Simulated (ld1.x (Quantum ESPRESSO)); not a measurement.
# La: generating and testing a PAW potential

Do these settings give a usable potential? It is generated, then checked for transferability, scattering, ghosts and hardness.

Method: ld1.x (Quantum ESPRESSO) 7.5, PBE, scalar-relativistic.

### 1 The design

Typed settings, in words:

```
element                 : lanthanum (La, Z = 57)
type                    : PAW
frozen core             : [Kr]
valence charge          : 21
reference configuration : 4d10 4f0 5s2 5p6 5d1 6s2 6p0
partial waves           : 5s (bound): rcut 2.60, rcutus 3.25 bohr; 6s (bound): rcut 2.60, rcutus 3.25 bohr; 5p (bound): rcut 2.85, rcutus 3.20 bohr; 6p (bound, empty): rcut 2.85, rcutus 3.20 bohr; 4d (bound): rcut 1.00, rcutus 1.15 bohr; 5d (bound): rcut 1.00, rcutus 1.15 bohr; 4f (bound, empty): rcut 1.80, rcutus 2.15 bohr; 4f channel at 0.05 Ry: rcut 1.80, rcutus 2.15 bohr
local potential         : all-electron potential smoothed inside 1.35 bohr (lloc = -2)
core correction         : a·sin(br)/r model core, default radius (core density twice the valence density)
augmentation charge     : BG, radius 1.15 bohr
```

The nodes and maxima of the atom's own shells, from an earlier all-electron run, set the scale for the radii.

All-electron outer shells of the reference configuration (PBE, scalar-relativistic, ld1.x):

```
shell  level (eV)  outermost node (bohr)  outermost maximum (bohr)
   4s     -266.46                   0.34                      0.61
   4p     -200.00                   0.34                      0.63
   4d     -103.85                   0.32                      0.68
   5s      -38.92                   0.77                      1.41
   5p      -22.40                   0.83                      1.58
   4f       -4.35                      –                      0.75
   6s       -3.68                   1.86                      3.84
   5d       -3.09                   0.95                      2.21
   6p       -1.35                   2.21                      4.93
```

### 2 The generation run

La.in

```
 &input
   title='La', zed=57., rel=1, dft='PBE', iswitch=3,
   config='[Xe] 4f0 5d1 6s2 6p0',
   nld=4, rlderiv=3.55, eminld=-10.0, emaxld=5.0, deld=0.04
 /
 &inputp
   pseudotype=3, lpaw=.true., tm=.true., lloc=-2, rcloc=1.35,
   nlcc=.true.,
   which_augfun='BG', rmatch_augfun=1.15,
   file_pseudopw='La.UPF', file_wfcaegen='ae.wfc', file_wfcncgen='nc.wfc', file_beta='beta', file_chi='chi', file_wfcusgen='us.wfc'
 /
8
5S  1  0   2.00   0.00  2.60  3.25  0.0
6S  2  0   2.00   0.00  2.60  3.25  0.0
5P  2  1   6.00   0.00  2.85  3.20  0.0
6P  3  1   0.00   0.00  2.85  3.20  0.0
4D  3  2  10.00   0.00  1.00  1.15  0.0
5D  4  2   1.00   0.00  1.00  1.15  0.0
4F  4  3   0.00   0.00  1.80  2.15  0.0
4F  4  3   0.00   0.05  1.80  2.15  0.0
 &test
   configts(1)='4d10 4f0 5s2 5p6 5d1 6s2 6p0'
 /
```

Launch:

```bash
$ ld1.x < La.in > La.out
```

What the program wrote to La.out (without the banner and most projector matrices):

```text
     Program LD1 v.7.5
     --------------------------- All-electron run ----------------------------

     La
     scalar relativistic calculation

     atomic number is 57.00
     dft =PBE   lsd =0 sic =0 latt =0  beta=0.20 tr2=1.0E-14
     Exchange-correlation= PBE
                           (   1   4   3   4   0   0   0)
     mesh =1253 r(mesh) = 100.17801 a.u. xmin = -7.00 dx = 0.01250
     1 Ry =  13.60569312 eV, c = 137.03599908

     n l     nl                  e(Ry)          e(Ha)          e(eV)
     1 0     1S 1( 2.00)     -2848.2624     -1424.1312    -38752.5841
     2 0     2S 1( 2.00)      -453.4136      -226.7068     -6169.0067
     2 1     2P 1( 6.00)      -406.3601      -203.1801     -5528.8112
     3 0     3S 1( 2.00)       -96.9800       -48.4900     -1319.4804
     3 1     3P 1( 6.00)       -81.9569       -40.9784     -1115.0800
     4 0     4S 1( 2.00)       -19.5843        -9.7922      -266.4581
     4 1     4P 1( 6.00)       -14.6996        -7.3498      -199.9978
     3 2     3D 1(10.00)       -60.3798       -30.1899      -821.5086
     5 0     5S 1( 2.00)        -2.8608        -1.4304       -38.9238
     5 1     5P 1( 6.00)        -1.6464        -0.8232       -22.4001
     4 2     4D 1(10.00)        -7.6327        -3.8164      -103.8486
     4 3     4F 1( 0.00)        -0.3194        -0.1597        -4.3451
     5 2     5D 1( 1.00)        -0.2271        -0.1136        -3.0902
     6 0     6S 1( 2.00)        -0.2704        -0.1352        -3.6794
     6 1     6P 1( 0.00)        -0.0994        -0.0497        -1.3518

     final scf error:  7.1E-15 reached in  24 iterations

     Etot =  -16986.577802 Ry,   -8493.288901 Ha, -231114.164786 eV

     Ekin =   17968.644727 Ry,    8984.322364 Ha,  244475.865997 eV
     Encl =  -41108.807198 Ry,  -20554.403599 Ha, -559313.815392 eV
     Eh   =    6559.768131 Ry,    3279.884065 Ha,   89250.192145 eV
     Exc  =    -406.183462 Ry,    -203.091731 Ha,   -5526.407536 eV

     normalization and overlap integrals

     s(1S/1S) =  1.000000  <r> =   0.0251  <r2> =    0.0009  r(max) =   0.0161
     s(2S/2S) =  1.000000  <r> =   0.1074  <r2> =    0.0136  r(max) =   0.0914
     s(2P/2P) =  1.000000  <r> =   0.0942  <r2> =    0.0108  r(max) =   0.0729
     s(3S/3S) =  1.000000  <r> =   0.2852  <r2> =    0.0929  r(max) =   0.2610
     s(3P/3P) =  1.000000  <r> =   0.2832  <r2> =    0.0930  r(max) =   0.2546
     s(4S/4S) =  1.000000  <r> =   0.6542  <r2> =    0.4827  r(max) =   0.6108
     s(4P/4P) =  1.000000  <r> =   0.6931  <r2> =    0.5459  r(max) =   0.6341
     s(3D/3D) =  1.000000  <r> =   0.2600  <r2> =    0.0797  r(max) =   0.2111
     s(5S/5S) =  1.000000  <r> =   1.5570  <r2> =    2.7222  r(max) =   1.4112
     s(5P/5P) =  1.000000  <r> =   1.8039  <r2> =    3.6867  r(max) =   1.5792
     s(4D/4D) =  1.000000  <r> =   0.7675  <r2> =    0.6831  r(max) =   0.6750
     s(4F/4F) =  1.000000  <r> =   1.1808  <r2> =    1.8762  r(max) =   0.7460
     s(5D/5D) =  1.000000  <r> =   3.0007  <r2> =   10.8668  r(max) =   2.2132
     s(6S/6S) =  1.000000  <r> =   4.4227  <r2> =   22.1303  r(max) =   3.8361
     s(6P/6P) =  1.000000  <r> =   5.9851  <r2> =   41.0268  r(max) =   4.9256

     ------------------------ End of All-electron run ------------------------

     --------------------- Generating PAW atomic setup --------------------

      Generating local potential from pseudized AE potential:
      Matching radius rcloc =   1.3500
      Enforcing V''(0)=0 (lloc=-2)

      Local pseudo, rcloc= 1.359 Estimated cut-off energy=    16.78 Ry

      Computing core charge for nlcc:

       r > 0.48 : true rho core
       r < 0.48 : rho core = a sin(br)/r    a=  55.38  b=   4.80

      Integrated core pseudo-charge :  13.04
      Wfc-us  5S rcutus= 3.261  Estimated cut-off energy=     5.56 Ry
      Wfc-us  6S rcutus= 3.261  Estimated cut-off energy=    11.31 Ry
      Wfc-us  5P rcutus= 3.180  Estimated cut-off energy=     8.65 Ry
      Wfc-us  6P rcutus= 3.180  Estimated cut-off energy=    16.17 Ry
      Wfc-us  4D rcutus= 1.141  Estimated cut-off energy=    92.57 Ry
      Wfc-us  5D rcutus= 1.141  Estimated cut-off energy=   159.40 Ry
      Wfc-us  4F rcutus= 2.132  Estimated cut-off energy=    35.23 Ry
      Wfc-us  4F rcutus= 2.132  Estimated cut-off energy=    50.03 Ry

     Required augmentation: BG   radius:    1.150000
     Message from routine us2paw:
     WARNING: using Bloechl style augmentation functions is not a good idea, as analytical overlap are not implemented in pwscf: use BESSEL or GAUSS instead.
     Message from routine us2paw:
     WARNING: using Bloechl style augmentation functions is not a good idea, as analytical overlap are not implemented in pwscf: use BESSEL or GAUSS instead.
     Message from routine us2paw:
     WARNING: using Bloechl style augmentation functions is not a good idea, as analytical overlap are not implemented in pwscf: use BESSEL or GAUSS instead.
     Message from routine us2paw:
     WARNING: using Bloechl style augmentation functions is not a good idea, as analytical overlap are not implemented in pwscf: use BESSEL or GAUSS instead.
     [... 1 repeated line left out ...]
     WARNING: using Bloechl style augmentation functions is not a good idea, as analytical overlap are not implemented in pwscf: use BESSEL or GAUSS instead.
     [... 1 repeated line left out ...]
     WARNING: using Bloechl style augmentation functions is not a good idea, as analytical overlap are not implemented in pwscf: use BESSEL or GAUSS instead.
     [... 1 repeated line left out ...]
     WARNING: using Bloechl style augmentation functions is not a good idea, as analytical overlap are not implemented in pwscf: use BESSEL or GAUSS instead.
     [... 1 repeated line left out ...]
     WARNING: using Bloechl style augmentation functions is not a good idea, as analytical overlap are not implemented in pwscf: use BESSEL or GAUSS instead.
     [... 1 repeated line left out ...]
     WARNING: using Bloechl style augmentation functions is not a good idea, as analytical overlap are not implemented in pwscf: use BESSEL or GAUSS instead.
     [... 1 repeated line left out ...]
     WARNING: using Bloechl style augmentation functions is not a good idea, as analytical overlap are not implemented in pwscf: use BESSEL or GAUSS instead.
     [... 1 repeated line left out ...]
     WARNING: using Bloechl style augmentation functions is not a good idea, as analytical overlap are not implemented in pwscf: use BESSEL or GAUSS instead.
     [... 1 repeated line left out ...]
     WARNING: using Bloechl style augmentation functions is not a good idea, as analytical overlap are not implemented in pwscf: use BESSEL or GAUSS instead.
     [... 1 repeated line left out ...]
     WARNING: using Bloechl style augmentation functions is not a good idea, as analytical overlap are not implemented in pwscf: use BESSEL or GAUSS instead.
     [... 1 repeated line left out ...]
     WARNING: using Bloechl style augmentation functions is not a good idea, as analytical overlap are not implemented in pwscf: use BESSEL or GAUSS instead.
     [... 1 repeated line left out ...]
     WARNING: using Bloechl style augmentation functions is not a good idea, as analytical overlap are not implemented in pwscf: use BESSEL or GAUSS instead.
     [... 1 repeated line left out ...]
     WARNING: using Bloechl style augmentation functions is not a good idea, as analytical overlap are not implemented in pwscf: use BESSEL or GAUSS instead.
     [... 1 repeated line left out ...]
     WARNING: using Bloechl style augmentation functions is not a good idea, as analytical overlap are not implemented in pwscf: use BESSEL or GAUSS instead.
     [... 1 repeated line left out ...]
     WARNING: using Bloechl style augmentation functions is not a good idea, as analytical overlap are not implemented in pwscf: use BESSEL or GAUSS instead.
     [... 1 repeated line left out ...]
     WARNING: using Bloechl style augmentation functions is not a good idea, as analytical overlap are not implemented in pwscf: use BESSEL or GAUSS instead.
     [... 1 repeated line left out ...]
     WARNING: using Bloechl style augmentation functions is not a good idea, as analytical overlap are not implemented in pwscf: use BESSEL or GAUSS instead.
     [... 1 repeated line left out ...]
     WARNING: using Bloechl style augmentation functions is not a good idea, as analytical overlap are not implemented in pwscf: use BESSEL or GAUSS instead.
     [... 1 repeated line left out ...]
     WARNING: using Bloechl style augmentation functions is not a good idea, as analytical overlap are not implemented in pwscf: use BESSEL or GAUSS instead.
     [... 1 repeated line left out ...]
     WARNING: using Bloechl style augmentation functions is not a good idea, as analytical overlap are not implemented in pwscf: use BESSEL or GAUSS instead.
     [... 1 repeated line left out ...]
     WARNING: using Bloechl style augmentation functions is not a good idea, as analytical overlap are not implemented in pwscf: use BESSEL or GAUSS instead.
     [... 1 repeated line left out ...]
     WARNING: using Bloechl style augmentation functions is not a good idea, as analytical overlap are not implemented in pwscf: use BESSEL or GAUSS instead.
     [... 1 repeated line left out ...]
     WARNING: using Bloechl style augmentation functions is not a good idea, as analytical overlap are not implemented in pwscf: use BESSEL or GAUSS instead.
     [... 1 repeated line left out ...]
     WARNING: using Bloechl style augmentation functions is not a good idea, as analytical overlap are not implemented in pwscf: use BESSEL or GAUSS instead.
     [... 1 repeated line left out ...]
     WARNING: using Bloechl style augmentation functions is not a good idea, as analytical overlap are not implemented in pwscf: use BESSEL or GAUSS instead.
     [... 1 repeated line left out ...]
     WARNING: using Bloechl style augmentation functions is not a good idea, as analytical overlap are not implemented in pwscf: use BESSEL or GAUSS instead.
     [... 1 repeated line left out ...]
     WARNING: using Bloechl style augmentation functions is not a good idea, as analytical overlap are not implemented in pwscf: use BESSEL or GAUSS instead.
     Gaussians generated with zeta:    25.546432

     Estimated PAW energy = -735.030303 Ryd

     The PAW screened D coefficients
     1.84753     4.96970     0.00000     0.00000     0.00000     0.00000
     0.00000     0.00000
     4.96970     6.20296     0.00000     0.00000     0.00000     0.00000
     0.00000     0.00000
     0.00000     0.00000     0.29432     1.42898     0.00000     0.00000
     0.00000     0.00000
     0.00000     0.00000     1.42898     1.31212     0.00000     0.00000
     0.00000     0.00000
     0.00000     0.00000     0.00000     0.00000   -10.17313    -2.84416
     0.00000     0.00000
     0.00000     0.00000     0.00000     0.00000    -2.84416    -1.86209
     0.00000     0.00000
     0.00000     0.00000     0.00000     0.00000     0.00000     0.00000
    -0.79990    -0.39165
     0.00000     0.00000     0.00000     0.00000     0.00000     0.00000
    -0.39165    -0.21983

     The PAW descreened D coefficients (US)
    13.98615   -11.96407     0.00000     0.00000     0.00000     0.00000
     0.00000     0.00000
   -11.96407   -16.59224     0.00000     0.00000     0.00000     0.00000
     0.00000     0.00000
     0.00000     0.00000    13.17274    -7.83338     0.00000     0.00000
     0.00000     0.00000
     0.00000     0.00000    -7.83338    -9.76379     0.00000     0.00000
     0.00000     0.00000
     0.00000     0.00000     0.00000     0.00000    -0.96751    -3.47431
     0.00000     0.00000
     0.00000     0.00000     0.00000     0.00000    -3.47431    -2.99810
     0.00000     0.00000
     0.00000     0.00000     0.00000     0.00000     0.00000     0.00000
    22.97739    12.39079
     0.00000     0.00000     0.00000     0.00000     0.00000     0.00000
    12.39079     6.69807

     ------------------- End of pseudopotential generation -------------------

     [... the all-electron block is printed once more ...]


     Computing logarithmic derivative in   3.53679
     Computing logarithmic derivative in   3.53679
     Computing the partial wave expansion
     R is outside the sphere for l=    0 j= 0.00
     R is outside the sphere for l=    0 j= 0.00
     R is outside the sphere for l=    1 j= 0.00
     R is outside the sphere for l=    1 j= 0.00
     R is outside the sphere for l=    2 j= 0.00
     R is outside the sphere for l=    2 j= 0.00
     R is outside the sphere for l=    3 j= 0.00
     R is outside the sphere for l=    3 j= 0.00

     ---------------------- Testing the pseudopotential ----------------------

     La
     scalar relativistic calculation

     atomic number is 57.00   valence charge is 21.00
     dft = SLA  PW   PBX  PBC   lsd =0 sic =0 latt =0  beta=0.20 tr2=1.0E-14
     mesh =1253 r(mesh) = 100.17801 xmin = -7.00 dx = 0.01250

     n l     nl             e AE (Ry)        e PS (Ry)    De AE-PS (Ry)
     3 2     4D   1(10.00)       -7.63273       -7.63179       -0.00094
     4 3     4F   1( 0.00)       -0.31936       -0.31834       -0.00102
     1 0     5S   1( 2.00)       -2.86085       -2.86044       -0.00040
     2 1     5P   1( 6.00)       -1.64638       -1.64599       -0.00039
     4 2     5D   1( 1.00)       -0.22713       -0.22683       -0.00030
     2 0     6S   1( 2.00)       -0.27043       -0.27053        0.00010
     3 1     6P   1( 0.00)       -0.09935       -0.09926       -0.00009

     eps = 4.3E-17  iter = 27

     Etot =  -16986.577802 Ry,   -8493.288901 Ha, -231114.164786 eV
     Etotps =  -735.030293 Ry,    -367.515147 Ha,  -10000.596603 eV

     Ekin =     585.460443 Ry,     292.730221 Ha,    7965.595120 eV
     Encl =   -1202.937273 Ry,    -601.468636 Ha,  -16366.795379 eV
     Ehrt =     288.631593 Ry,     144.315796 Ha,    3927.032873 eV
     Ecxc =    -406.185056 Ry,    -203.092528 Ha,   -5526.429218 eV
     (Ecc =     -36.452683 Ry,     -18.226341 Ha,    -495.964018 eV)

     ---------------------- End of pseudopotential test ----------------------
```

Wall time 3.4 s (1 thread of Intel Xeon Platinum 8488C, shared host). (Generation and the later configuration tests together.)

Partial waves on a coarse radial grid (AE all-electron, PS pseudo):

| r (bohr) | 6p AE | 6p PS | 5d AE | 5d PS |
| --- | --- | --- | --- | --- |
| 0.163 | 0.0624 | 0.0231 | 0.1768 | -0.0417 |
| 0.325 | -0.0012 | 0.0881 | -0.0352 | -0.2360 |
| 0.488 | -0.1102 | 0.1849 | -0.2478 | -0.4417 |
| 0.650 | -0.0890 | 0.2963 | -0.2594 | -0.4247 |
| 0.813 | 0.0016 | 0.4056 | -0.1391 | -0.2062 |
| 0.975 | 0.0943 | 0.4940 | 0.0263 | 0.0201 |
| 1.138 | 0.1602 | 0.5491 | 0.1898 | 0.1898 |
| 1.300 | 0.1920 | 0.5625 | 0.3288 | 0.3288 |
| 1.463 | 0.1937 | 0.5332 | 0.4384 | 0.4384 |
| 1.625 | 0.1719 | 0.4667 | 0.5176 | 0.5176 |
| 1.788 | 0.1336 | 0.3724 | 0.5708 | 0.5708 |
| 1.950 | 0.0854 | 0.2637 | 0.6020 | 0.6020 |
| 2.113 | 0.0318 | 0.1519 | 0.6163 | 0.6163 |
| 2.275 | -0.0231 | 0.0483 | 0.6177 | 0.6177 |
| 2.438 | -0.0775 | -0.0417 | 0.6098 | 0.6098 |
| 2.600 | -0.1292 | -0.1151 | 0.5953 | 0.5953 |
| 2.763 | -0.1778 | -0.1741 | 0.5764 | 0.5764 |
| 2.925 | -0.2222 | -0.2218 | 0.5547 | 0.5547 |
| 3.088 | -0.2628 | -0.2628 | 0.5313 | 0.5313 |
| 3.250 | -0.2990 | -0.2990 | 0.5072 | 0.5072 |
| 3.413 | -0.3312 | -0.3312 | 0.4827 | 0.4827 |
| 3.575 | -0.3592 | -0.3592 | 0.4585 | 0.4585 |
| 3.738 | -0.3835 | -0.3835 | 0.4345 | 0.4345 |
| 3.900 | -0.4039 | -0.4039 | 0.4111 | 0.4111 |
| 4.063 | -0.4208 | -0.4208 | 0.3881 | 0.3881 |
| 4.225 | -0.4342 | -0.4342 | 0.3660 | 0.3660 |

### 3 Testing the new file in other configurations

La.test.in

```
 &input
   title='La', zed=57., rel=1, dft='PBE', iswitch=2,
   config='[Xe] 4f0 5d1 6s2 6p0'
 /
 &test
   file_pseudo='La.UPF', nconf=8,
   configts(1)='4d10 4f0 5s2 5p6 5d1 6s2 6p0',
   configts(2)='4d10 4f0 5s2 5p6 5d1 6s1 6p0',
   configts(3)='4d10 4f0 5s2 5p6 5d1 6s0 6p0',
   configts(4)='4d10 4f0 5s2 5p6 5d0 6s0 6p0',
   configts(5)='4d10 4f0 5s2 5p5 5d1 6s2 6p0',
   configts(6)='4d10 4f0 5s2 5p6 5d1 6s0 6p2',
   configts(7)='4d10 4f0 5s2 5p6 5d2 6s1 6p0',
   configts(8)='4d10 4f0 5s2 5p6 5d1 6s1.5 6p0'
 /
```

Launch:

```bash
$ ld1.x < La.test.in > La.test.out
```

La.test.out, the pseudopotential blocks:

```text
     ---------------------- Testing the pseudopotential ----------------------

     La
     scalar relativistic calculation

     atomic number is 57.00   valence charge is 21.00
     dft =SLA  PW   PBX  PBC   lsd =0 sic =0 latt =0  beta=0.20 tr2=1.0E-14
     mesh =1253 r(mesh) = 100.17801 xmin = -7.00 dx = 0.01250

     n l     nl             e AE (Ry)        e PS (Ry)    De AE-PS (Ry)
     3 2     4D   1(10.00)       -7.63273       -7.63179       -0.00094
     4 3     4F   1( 0.00)       -0.31936       -0.31834       -0.00102
     1 0     5S   1( 2.00)       -2.86085       -2.86044       -0.00040
     2 1     5P   1( 6.00)       -1.64638       -1.64599       -0.00039
     4 2     5D   1( 1.00)       -0.22713       -0.22683       -0.00030
     2 0     6S   1( 2.00)       -0.27043       -0.27053        0.00010
     3 1     6P   1( 0.00)       -0.09935       -0.09926       -0.00009

     eps = 6.7E-15  iter = 27

     Etot =  -16986.577802 Ry,   -8493.288901 Ha, -231114.164785 eV
     Etotps =  -735.030293 Ry,    -367.515146 Ha,  -10000.596602 eV

     Ekin =     585.460443 Ry,     292.730222 Ha,    7965.595125 eV
     Encl =   -1202.937272 Ry,    -601.468636 Ha,  -16366.795373 eV
     Ehrt =     288.631592 Ry,     144.315796 Ha,    3927.032862 eV
     Ecxc =    -406.185056 Ry,    -203.092528 Ha,   -5526.429217 eV
     (Ecc =     -36.452683 Ry,     -18.226341 Ha,    -495.964018 eV)

     ---------------------- End of pseudopotential test ----------------------
```

7 tests gave no usable energy difference (4d10 4f0 5s2 5p6 5d1 6s1 6p0; 4d10 4f0 5s2 5p6 5d1 6s0 6p0; 4d10 4f0 5s2 5p6 5d0 6s0 6p0; 4d10 4f0 5s2 5p5 5d1 6s2 6p0; others); the test run stopped with "negative rho".

[end of part 1 of 2]
